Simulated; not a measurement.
# CH5FOSn (SMILES C[O][SnH2][F]) at BLYP/def2-SVP (core potential)

What is the vertical singlet–triplet gap of CH5FOSn at BLYP/def2-SVP (core potential)? 

The calculation is run with an electronic-structure code.

97 further runs of the same task are left out: 97 set aside as unsound or not needed. Runs told in other sessions of the task aren't counted.

## (1) The structure to begin with

CH5FOSn has 9 atoms, charge 0, and is taken as a singlet. SMILES: `C[O][SnH2][F]`. Geometry: relaxed at PBE0-D4/def2-TZVP. This is one conformer, not always the lowest.

Bond lengths: C1–O2 1.409 Å, O2–Sn3 1.945 Å, Sn3–F4 1.923 Å, C1–H5 1.093 Å, C1–H6 1.099 Å, C1–H7 1.096 Å, Sn3–H8 1.701 Å, Sn3–H9 1.692 Å. Some angles: C1–O2–Sn3 120.6°, O2–Sn3–F4 105.1°, O2–C1–H5 108.0°, O2–C1–H6 112.6°, O2–C1–H7 111.9°, O2–Sn3–H8 110.5°, O2–Sn3–H9 106.7°, F4–Sn3–H8 104.5°, F4–Sn3–H9 107.3°, H5–C1–H6 107.7°.

## (2) A single-point energy at BLYP/def2-SVP (core potential)

molecule.yaml reads:

```yaml
crystal:
  periodic: [false, false, false]
  atoms:
    - symbol: C
      position_ang: [0.518500, 1.372900, 0.070100]
    - symbol: O
      position_ang: [0.868000, 0.081800, -0.373800]
    - symbol: Sn
      position_ang: [-0.399500, -1.388400, -0.243800]
    - symbol: F
      position_ang: [-0.697400, -1.629400, 1.640500]
    - symbol: H
      position_ang: [1.313300, 2.060500, -0.231100]
    - symbol: H
      position_ang: [-0.420600, 1.731700, -0.373400]
    - symbol: H
      position_ang: [0.422100, 1.418200, 1.160900]
    - symbol: H
      position_ang: [-1.916000, -0.924300, -0.859900]
    - symbol: H
      position_ang: [0.399900, -2.769100, -0.806400]
basis:
  gaussian: {orbitals: def2-SVP}
hamiltonian: {xc: {name: BLYP}}
accuracy: high
output: {orbitals: {seedname: orbitals}}
```

Started as:

```bash
$ dft run molecule.yaml --threads 1 --pin off --max-ram 3480MiB --events-out events.jsonl --progress --plain --runs-dir runs
```

What it wrote:

```text
Warning: RAYON_NUM_THREADS=1 ignored (pool sized by the plan → 1); use --threads N
Functional definition: BLYP
  name "BLYP"
  parameter beta = 0.0042
  parameter a = 0.04918
  parameter b = 0.132
  parameter c = 0.2533
  parameter d = 0.349
  exchange = b88_x(beta = beta)
  correlation = lyp_c(a = a, b = b, c = c, d = d)
2253 factors; integrals over basis functions are off by at most 3.4e-9 eV
mean field evaluation 1: about -11696.5175 eV, gradient 7.0e1 eV
mean field evaluation 2: about -11600.9258 eV, gradient 2.1e2 eV
mean field evaluation 4: about -11705.2670 eV, gradient 2.6e1 eV
mean field evaluation 8: about -11706.3704 eV, gradient 6.0e-1 eV
mean field evaluation 16: about -11706.3661 eV, gradient 5.3e-5 eV
mean field -11706.36608986 eV, -430.2010189423 hartree, gradient 4.6e-8 eV, S^2 0.000000; 0 other end points of the search recorded, 0 dependent functions left out
reference -11706.36615024 eV, -430.2010211614 hartree; 25, 25 occupied and 68, 68 virtual orbitals, 2253 factors
Total energy: -11706.36615024 eV, -430.2010211614 hartree
```

It took 7.5 s on 1 thread of Arm Neoverse V2, shared host; peak memory 0.26 GiB.

## (3) The triplet, same level

input.yaml reads:

```yaml
crystal:
  periodic: [false, false, false]
  atoms:
    - {symbol: C, position_ang: [0.518500, 1.372900, 0.070100]}
    - {symbol: O, position_ang: [0.868000, 0.081800, -0.373800]}
    - {symbol: Sn, position_ang: [-0.399500, -1.388400, -0.243800]}
    - {symbol: F, position_ang: [-0.697400, -1.629400, 1.640500]}
    - {symbol: H, position_ang: [1.313300, 2.060500, -0.231100]}
    - {symbol: H, position_ang: [-0.420600, 1.731700, -0.373400]}
    - {symbol: H, position_ang: [0.422100, 1.418200, 1.160900]}
    - {symbol: H, position_ang: [-1.916000, -0.924300, -0.859900]}
    - {symbol: H, position_ang: [0.399900, -2.769100, -0.806400]}
basis:
  gaussian:
    orbitals: def2-SVP
magnetization:
  spin_polarized: true
  initial_magnetization: 2
hamiltonian:
  xc: {name: BLYP}
accuracy: high
output: {orbitals: {seedname: orbitals}}
```

Started as:

```bash
$ dft run input.yaml --threads 1 --pin off --max-ram 3480MiB --events-out events.jsonl --progress --plain --runs-dir runs
```

What it wrote, cut to the lines that bear on the results:

```text
Warning: RAYON_NUM_THREADS=1 ignored (pool sized by the plan → 1); use --threads N
Functional definition: BLYP
  name "BLYP"
[...]
2253 factors; integrals over basis functions are off by at most 3.4e-9 eV
[...]
mean field -11700.93762387 eV, -430.0015264967 hartree, gradient 1.8e-8 eV, S^2 2.006306; 10 other end points of the search recorded, 0 dependent functions left out
reference -11700.93768329 eV, -430.0015286804 hartree; 26, 24 occupied and 67, 69 virtual orbitals, 2253 factors
Total energy: -11700.93768329 eV, -430.0015286804 hartree
```

Wall time 27 s (1 thread of Arm Neoverse V2, shared host); peak memory 0.34 GiB.

## (4) What came out

At BLYP/def2-SVP (core potential):

| quantity | value |
| --- | --- |
| singlet: total energy | -430.20102 Eh |
| singlet: HOMO energy | -6.11 eV |
| singlet: LUMO energy | -1.15 eV |
| singlet: HOMO–LUMO gap | 4.96 eV |
| triplet: total energy | -430.00153 Eh |
| triplet: HOMO energy (highest over α and β) | -1.37 eV |
| triplet: ⟨S²⟩ | 2.006 |
| vertical energy of the triplet above the singlet | 5.428 eV |

In words: At this shape the triplet lies 5.43 eV (125 kcal/mol) above the singlet.
